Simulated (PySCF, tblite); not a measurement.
# C5H14GaN: geometry, infrared bands and NMR shifts

What infrared bands and NMR shifts should C5H14GaN (`C[CH2][Ga@@H-]([NH3+])[CH]1CC1`) show?

The runs use tblite 0.8.0 and PySCF 2.14.0, with density-fitted response routines of our own; the level of theory stands in each step. All values are computed, except where a source is named. Atoms are numbered from 0 throughout.

## 1. Starting geometry

21 atoms, charge 0, multiplicity 1; geometry from: force field or distance geometry start.

Bonds of the start (Å): C0–C1 1.48, C1–Ga2 2.01, Ga2–N3 1.93, Ga2–C4 1.98, C4–C5 1.53, C5–C6 1.53, C6–C4 1.50, C0–H7 1.10, C0–H8 1.12, C0–H9 1.12, C1–H10 1.11, C1–H11 1.12, Ga2–H12 1.60, N3–H13 1.04, N3–H14 1.05, N3–H15 1.05, C4–H16 1.10, C5–H17 1.12, C5–H18 1.10, C6–H19 1.09, C6–H20 1.12.

## 2. Relaxing the molecule with GFN2-xTB

Job settings and geometry (Å):

```
{"job": {"kind": "relax", "xc": "GFN2-xTB", "basis": "xTB"}, "charge": 0, "multiplicity": 1}
C     -2.656600    -1.050400    -0.424100
C     -1.584600    -0.764000     0.558100
Ga    -0.213000     0.551100    -0.100100
N     -0.537300     2.234100     0.777800
C      1.528600    -0.122300     0.551600
C      2.153800    -1.138500    -0.402400
C      2.809100     0.219500    -0.147600
H     -2.476700    -0.628700    -1.422500
H     -2.756300    -2.160300    -0.514800
H     -3.622500    -0.689100     0.017100
H     -1.980900    -0.416100     1.530000
H     -1.049700    -1.725000     0.762200
H     -0.306300     0.719700    -1.683500
H     -0.934700     2.926800     0.108700
H     -1.116600     2.113800     1.639500
H      0.397700     2.609800     1.087600
H      1.566700    -0.328500     1.626800
H      1.645300    -1.279500    -1.385100
H      2.571200    -2.032300     0.087400
H      2.852800     0.842700    -1.036600
H      3.701400     0.134100     0.524100
```

Run with:

```sh
$ OMP_NUM_THREADS=1 python probes_run.py task.json out
```

One launch serves the whole session: the jobs run in the order shown.

The program printed:

```text
step      E/eV     max force
  0    -594.77641    2.458
  1    -595.10908    1.580
  2    -595.25170    0.883
  3    -595.33406    0.532
  4    -595.38559    0.453
  5    -595.41979    0.385
  6    -595.45064    0.439
  7    -595.47411    0.359
  8    -595.49094    0.247
  9    -595.50226    0.236
 10    -595.51291    0.252
 11    -595.52358    0.255
 12    -595.53459    0.321
 13    -595.54680    0.292
 14    -595.55771    0.231
 15    -595.56521    0.204
 16    -595.57064    0.152
 17    -595.57548    0.166
 18    -595.57948    0.127
 19    -595.58185    0.107
 20    -595.58317    0.100
 21    -595.58452    0.115
 22    -595.58645    0.134
 23    -595.58879    0.134
 24    -595.59120    0.130
 25    -595.59371    0.133
 26    -595.59671    0.138
 27    -595.60030    0.143
 28    -595.60377    0.137
 29    -595.60655    0.115
 30    -595.60899    0.141
 31    -595.61158    0.120
 32    -595.61437    0.108
 33    -595.61709    0.116
 34    -595.61977    0.121
 35    -595.62273    0.141
 36    -595.62598    0.134
 37    -595.62902    0.129
 38    -595.63158    0.098
 39    -595.63372    0.097
 40    -595.63557    0.123
 41    -595.63762    0.183
 42    -595.64003    0.137
 43    -595.64508    0.131
 44    -595.64754    0.157
 45    -595.65298    0.142
 46    -595.65718    0.145
 47    -595.66189    0.198
 48    -595.66589    0.190
 49    -595.67009    0.175
 50    -595.67527    0.153
 51    -595.68171    0.194
 52    -595.68751    0.220
 53    -595.69588    0.244
 54    -595.69994    0.291
 55    -595.70898    0.145
 56    -595.71364    0.154
 57    -595.71947    0.158
 58    -595.72304    0.156
 59    -595.72836    0.153
 60    -595.73185    0.128
 61    -595.73512    0.142
 62    -595.73802    0.119
 63    -595.74034    0.167
 64    -595.74311    0.087
 65    -595.74497    0.080
 66    -595.74599    0.081
 67    -595.74739    0.088
 68    -595.74896    0.090
 69    -595.75053    0.118
 70    -595.75196    0.149
 71    -595.75350    0.140
 72    -595.75494    0.093
 73    -595.75593    0.051
 74    -595.75659    0.072
 75    -595.75731    0.097
 76    -595.75830    0.099
 77    -595.75937    0.075
 78    -595.76011    0.059
 79    -595.76070    0.056
 80    -595.76137    0.063
 81    -595.76217    0.066
 82    -595.76291    0.056
 83    -595.76351    0.067
 84    -595.76409    0.056
 85    -595.76492    0.058
 86    -595.76604    0.079
 87    -595.76693    0.080
 88    -595.76760    0.059
 89    -595.76810    0.041
 90    -595.76859    0.046
 91    -595.76917    0.055
 92    -595.76984    0.068
 93    -595.77057    0.063
 94    -595.77137    0.059
 95    -595.77243    0.063
 96    -595.77380    0.095
 97    -595.77528    0.109
 98    -595.77640    0.080
 99    -595.77709    0.052
100    -595.77751    0.047
101    -595.77792    0.043
102    -595.77846    0.043
103    -595.77891    0.043
104    -595.77943    0.042
105    -595.77984    0.052
106    -595.78012    0.028
107    -595.78034    0.041
108    -595.78060    0.029
109    -595.78097    0.037
110    -595.78142    0.041
111    -595.78190    0.048
112    -595.78226    0.035
113    -595.78249    0.030
114    -595.78270    0.026
115    -595.78289    0.021
116    -595.78306    0.029
117    -595.78318    0.022
118    -595.78327    0.020
119    -595.78336    0.023
120    -595.78347    0.024
121    -595.78361    0.026
122    -595.78373    0.024
123    -595.78384    0.022
124    -595.78394    0.024
125    -595.78408    0.026
126    -595.78428    0.032
127    -595.78457    0.040
128    -595.78490    0.044
129    -595.78525    0.041
130    -595.78560    0.048
131    -595.78596    0.046
132    -595.78631    0.035
133    -595.78662    0.035
134    -595.78684    0.028
135    -595.78697    0.025
136    -595.78705    0.021
137    -595.78713    0.021
138    -595.78723    0.026
139    -595.78734    0.018
140    -595.78746    0.024
141    -595.78758    0.030
142    -595.78774    0.030
143    -595.78789    0.025
144    -595.78802    0.029
145    -595.78814    0.029
146    -595.78830    0.033
147    -595.78851    0.034
148    -595.78877    0.034
149    -595.78902    0.031
150    -595.78923    0.030
151    -595.78942    0.038
152    -595.78957    0.029
153    -595.78967    0.025
154    -595.78975    0.018
155    -595.78984    0.025
156    -595.78994    0.025
157    -595.79001    0.016
158    -595.79004    0.008
```

Relaxation path: (not every step is listed)

```tsv
step	energy from step 0 (eV)	largest force (eV/Å)
0	0.0000	2.4582
1	-0.3327	1.5804
2	-0.4753	0.8827
3	-0.5576	0.5323
4	-0.6092	0.4528
5	-0.6434	0.3849
6	-0.6742	0.4386
7	-0.6977	0.3591
8	-0.7145	0.2473
22	-0.8100	0.1337
36	-0.8496	0.1343
50	-0.8989	0.1526
64	-0.9667	0.0870
78	-0.9837	0.0586
92	-0.9934	0.0681
106	-1.0037	0.0275
120	-1.0071	0.0237
134	-1.0104	0.0278
148	-1.0124	0.0342
153	-1.0133	0.0248
154	-1.0133	0.0182
155	-1.0134	0.0255
156	-1.0135	0.0247
157	-1.0136	0.0164
158	-1.0136	0.0084
```

Close pairs (by a distance rule), those that changed most:

```tsv
bond	before (Å)	after (Å)	change (Å)
Ga2–N3	1.926	2.227	+0.301
C0–C1	1.482	1.534	+0.052
Ga2–C4	1.978	2.020	+0.042
C5–C6	1.529	1.489	-0.040
C6–H20	1.120	1.082	-0.038
N3–H15	1.054	1.017	-0.037
C1–Ga2	2.011	2.045	+0.034
C5–H17	1.115	1.086	-0.030
```

The end geometry stands in the next job.

## 3. Infrared spectrum with GFN2-xTB

Job settings and geometry (Å):

```
{"job": {"kind": "ir", "xc": "GFN2-xTB", "basis": "xTB"}, "charge": 0, "multiplicity": 1}
C     -3.033793    -0.748026    -0.386295
C     -1.877881    -1.025134     0.583795
Ga    -0.153309    -0.153991    -0.086065
N     -0.471896     1.931395     0.625966
C      1.717166    -0.403861     0.634068
C      2.725927    -0.957503    -0.344737
C      2.755240     0.491566    -0.002277
H     -2.800946    -1.151896    -1.372452
H     -3.966355    -1.198224    -0.042209
H     -3.197161     0.325454    -0.502752
H     -2.143378    -0.652961     1.583643
H     -1.768041    -2.110794     0.698309
H     -0.109687     0.284929    -1.603020
H     -1.333882     2.329144     0.261290
H     -0.488564     2.003553     1.640435
H      0.307482     2.487470     0.281801
H      1.929380    -0.662674     1.672239
H      2.374784    -1.227572    -1.335881
H      3.522591    -1.590334     0.023066
H      2.427793     1.184615    -0.773110
H      3.575610     0.861787     0.598420
```

The program printed:

```text
mode    cm-1     km/mol
  1      28.4      0.39
  2      54.0      1.11
  3      62.8      0.09
  4      72.7      1.08
  5      81.2      6.46
  6     100.0      3.55
  7     169.6      0.03
  8     176.1      0.46
  9     189.1      0.47
 10     207.7      8.73
 11     256.5     34.78
 12     341.0     60.10
 13     372.3     29.65
 14     467.8     59.83
 15     494.6    153.05
 16     542.8    119.74
 17     603.9    183.05
 18     619.9    151.49
 19     817.1      4.24
 20     820.7      5.47
 21     919.6      4.82
 22     929.2      2.16
 23     975.0     11.03
 24     979.3     17.74
 25     984.6     39.99
 26    1034.4     13.07
 27    1054.9      2.21
 28    1063.7      0.65
 29    1121.8      0.58
 30    1164.1      0.40
 31    1195.5    253.86
 32    1219.4     12.79
 33    1225.1      9.93
 34    1234.6      5.30
 35    1299.7      6.92
 36    1406.3      0.92
 37    1432.9      0.65
 38    1474.1      2.19
 39    1474.4      6.13
 40    1490.3     27.02
 41    1493.4     31.86
 42    1498.9      1.50
 43    1501.4      1.48
 44    1568.5    493.16
 45    2862.0     80.49
 46    2900.5     52.90
 47    2938.1     77.83
 48    2966.2     69.53
 49    2977.8     88.15
 50    2983.5     32.75
 51    2991.6     28.47
 52    3006.0     28.78
 53    3048.9     42.02
 54    3061.0    104.55
 55    3367.3     30.61
 56    3387.8      8.59
 57    3392.3      7.35
```

The strongest bands and the atoms that carry them (share of the mass-weighted mode):

```tsv
cm⁻¹	km/mol	atoms
495	153.1	C1 31 %, Ga2 28 %, C4 14 %
543	119.7	H12 69 %
604	183.1	H12 36 %, H11 20 %, H10 19 %, C1 12 %
620	151.5	H12 58 %, H10 13 %, H11 10 %
1196	253.9	H15 28 %, H14 28 %, H13 27 %, N3 15 %
1568	493.2	H12 95 %
2978	88.2	H8 74 %, H7 12 %
3061	104.5	H18 66 %, H20 24 %
```

## 4. NMR shieldings: PBE0/pcSseg-1

Same as in step 3 but for these lines:

```diff
@@ -1,2 +1,2 @@
-{"job": {"kind": "ir", "xc": "GFN2-xTB", "basis": "xTB"}, "charge": 0, "multiplicity": 1}
+{"job": {"kind": "nmr", "xc": "PBE0", "basis": "pcSseg-1"}, "charge": 0, "multiplicity": 1}
 C     -3.033793    -0.748026    -0.386295
```

Method: GIAO PBE0/pcSseg-1 NMR shielding, non-relativistic, gas phase.

The program printed:

```text
coarse grid: 73048 points
cycle   1  E = -2177.6183027322  dE = -1.167e-01  |g| = 1.041e+00  |ddm| = 3.964e+00
cycle   2  E = -2177.5497415231  dE =  6.856e-02  |g| = 1.217e+00  |ddm| = 1.355e+00
cycle   3  E = -2177.7465701820  dE = -1.968e-01  |g| = 8.558e-02  |ddm| = 8.249e-01
cycle   4  E = -2177.7478206248  dE = -1.250e-03  |g| = 1.879e-02  |ddm| = 8.871e-02
cycle   5  E = -2177.7479021258  dE = -8.150e-05  |g| = 6.758e-03  |ddm| = 2.597e-02
cycle   6  E = -2177.7479125372  dE = -1.041e-05  |g| = 1.469e-03  |ddm| = 6.352e-03
cycle   7  E = -2177.7479130425  dE = -5.054e-07  |g| = 4.213e-04  |ddm| = 1.868e-03
final grid: 155536 points
cycle   8  E = -2177.7479160837  dE = -5.436e-08  |g| = 5.228e-04  |ddm| = 2.505e-03
cycle   9  E = -2177.7479160264  dE =  5.725e-08  |g| = 7.142e-04  |ddm| = 1.060e-03
cycle  10  E = -2177.7479161492  dE = -1.228e-07  |g| = 3.840e-05  |ddm| = 6.241e-04
cycle  11  E = -2177.7479161496  dE = -3.720e-10  |g| = 9.331e-06  |ddm| = 4.572e-05
converged SCF energy = -2177.7479161496

GIAO shielding tensors (ppm)
atom      isotropic    diamagn.    paramagn.     s11        s22        s33       span
  0 C      170.942     245.555     -74.612    161.221    166.573    185.033     23.812
  1 C      178.145     251.432     -73.287    171.105    178.558    184.774     13.669
  2 Ga    1395.853    2639.563   -1243.710   1257.270   1371.113   1559.177    301.907
  3 N      241.070     317.984     -76.914    226.524    245.555    251.131     24.607
  4 C      190.293     250.532     -60.239    153.208    186.159    231.511     78.303
  5 C      184.704     254.214     -69.510    156.845    176.611    220.656     63.811
  6 C      185.079     253.760     -68.681    154.769    177.570    222.899     68.130
  7 H       30.367      29.864       0.503     25.519     28.998     36.583     11.063
  8 H       30.134      27.200       2.934     24.664     27.384     38.354     13.691
  9 H       30.852      30.698       0.154     25.498     30.600     36.458     10.960
 10 H       31.291      32.589      -1.298     26.967     30.004     36.903      9.936
 11 H       30.911      31.983      -1.072     25.552     29.778     37.404     11.852
 12 H       27.762      31.688      -3.926     22.537     23.713     37.036     14.499
 13 H       29.901      30.891      -0.990     22.620     26.494     40.588     17.969
 14 H       30.202      31.290      -1.088     24.694     25.810     40.103     15.409
 15 H       29.749      31.490      -1.741     22.078     27.768     39.401     17.323
 16 H       32.203      33.034      -0.832     24.912     28.441     43.254     18.342
 17 H       31.381      32.269      -0.887     24.177     29.750     40.216     16.039
 18 H       31.081      30.629       0.452     24.833     26.283     42.126     17.292
 19 H       31.728      32.795      -1.067     25.152     30.143     39.891     14.739
 20 H       31.210      30.600       0.610     25.095     26.442     42.093     16.998
```

Wall time 46 s (1 thread of Arm Neoverse V1, shared host); peak memory 1 GiB.

Shifts follow as δ = σ(reference) − σ, with reference shieldings (ppm) from runs at the same level and on the same kind of geometry: 1H TMS 31.72, 13C TMS 186.9, 15N NH3 267.7. The references are single molecules in the gas phase, so shifts against H2O, NH3, PH3, H3PO4 or CFCl3 are not on the usual liquid scales and can be off by tens of ppm. Atoms listed in one row are averaged.

```tsv
atoms	environment	σ (ppm)	δ (ppm)
C0	methyl carbon	170.9	16.0
C1	sp3 CH2 bonded to Ga	178.1	8.8
C5	three-membered-ring carbon	184.7	2.2
C6	three-membered-ring carbon	185.1	1.8
C4	three-membered-ring carbon	190.3	-3.4
H12	hydrogen on a Ga bonded to 2 C, N	27.76	3.95
H13, H14, H15	hydrogen on a donor nitrogen of a Lewis adduct	29.95	1.77
H7, H8, H9	hydrogen on a methyl carbon	30.45	1.27
H11	hydrogen on an sp3 CH2 bonded to Ga	30.91	0.81
H18	hydrogen on a three-membered-ring carbon	31.08	0.64
H20	hydrogen on a three-membered-ring carbon	31.21	0.51
H10	hydrogen on an sp3 CH2 bonded to Ga	31.29	0.43
H17	hydrogen on a three-membered-ring carbon	31.38	0.34
H19	hydrogen on a three-membered-ring carbon	31.73	-0.01
H16	hydrogen on a three-membered-ring carbon	32.20	-0.49
Ga2	Ga bonded to 2 C, N, H	1396	–
N3	donor nitrogen of a Lewis adduct	241.1	26.7
```

The run also stored atomic charges by several schemes (e):

```tsv
atoms	Mulliken	IAO	Hirshfeld	ESP fit
C0	-0.26	-0.40	-0.13	0.07
C1	-0.63	-0.53	-0.20	-0.18
Ga2	0.78	0.54	0.34	0.49
N3	-0.49	-0.59	-0.17	-0.75
C4	-0.61	-0.42	-0.18	-0.34
C5	-0.20	-0.28	-0.10	-0.36
C6	-0.22	-0.29	-0.11	-0.23
```

Mayer bond orders: C0–C1 1.04, C1–Ga2 0.84, Ga2–N3 0.27, Ga2–C4 0.72, C4–C5 0.96, C5–C6 0.99, C6–C4 0.94.

Ring of atoms C4, C5, C6: NICS(0) -44.7, NICS(1) -8.7, NICS(1)zz -24.3 ppm (means of both faces).

In rings of three or four atoms NICS is ruled by the nearby σ bonds, so it says little on aromaticity.

## 5. Results

| quantity | value |
| --- | --- |
| strongest single infrared mode (GFN2-xTB) | 1568 cm⁻¹, 493 km/mol |
| zero-point energy (GFN2-xTB) | 108.8 kcal/mol |
| 13C shifts against TMS (PBE0/pcSseg-1) | 16.0, 8.8, 2.2, 1.8, -3.4 ppm |
| 1H shifts against TMS (PBE0/pcSseg-1, means over atoms taken as alike) | 3.95, 1.77, 1.27, 0.81, 0.64, 0.51, 0.43, 0.34, -0.01, -0.49 ppm |
| 15N shifts against NH3 (PBE0/pcSseg-1) | 26.7 ppm |
| shieldings of Ga (PBE0/pcSseg-1) | Ga2 1395.9 ppm |

What this shows: The optimisation took 158 steps and gained 1.014 eV; among the close pairs (by a distance rule), Ga2–N3 changed most, from 1.926 to 2.227 Å. No mode is imaginary among the 57: a minimum at this level. The strongest single mode, at 1568 cm⁻¹, moves mainly H12. Unscaled tight-binding wavenumbers are off by several per cent, some by more. Its intensities can rank the bands wrongly. At PBE0/pcSseg-1: The largest span, 302 ppm, is at Ga2, where the paramagnetic term is -1244 ppm. Spin-orbit coupling is left out, which matters for shieldings and couplings at and beside the heavy atoms.
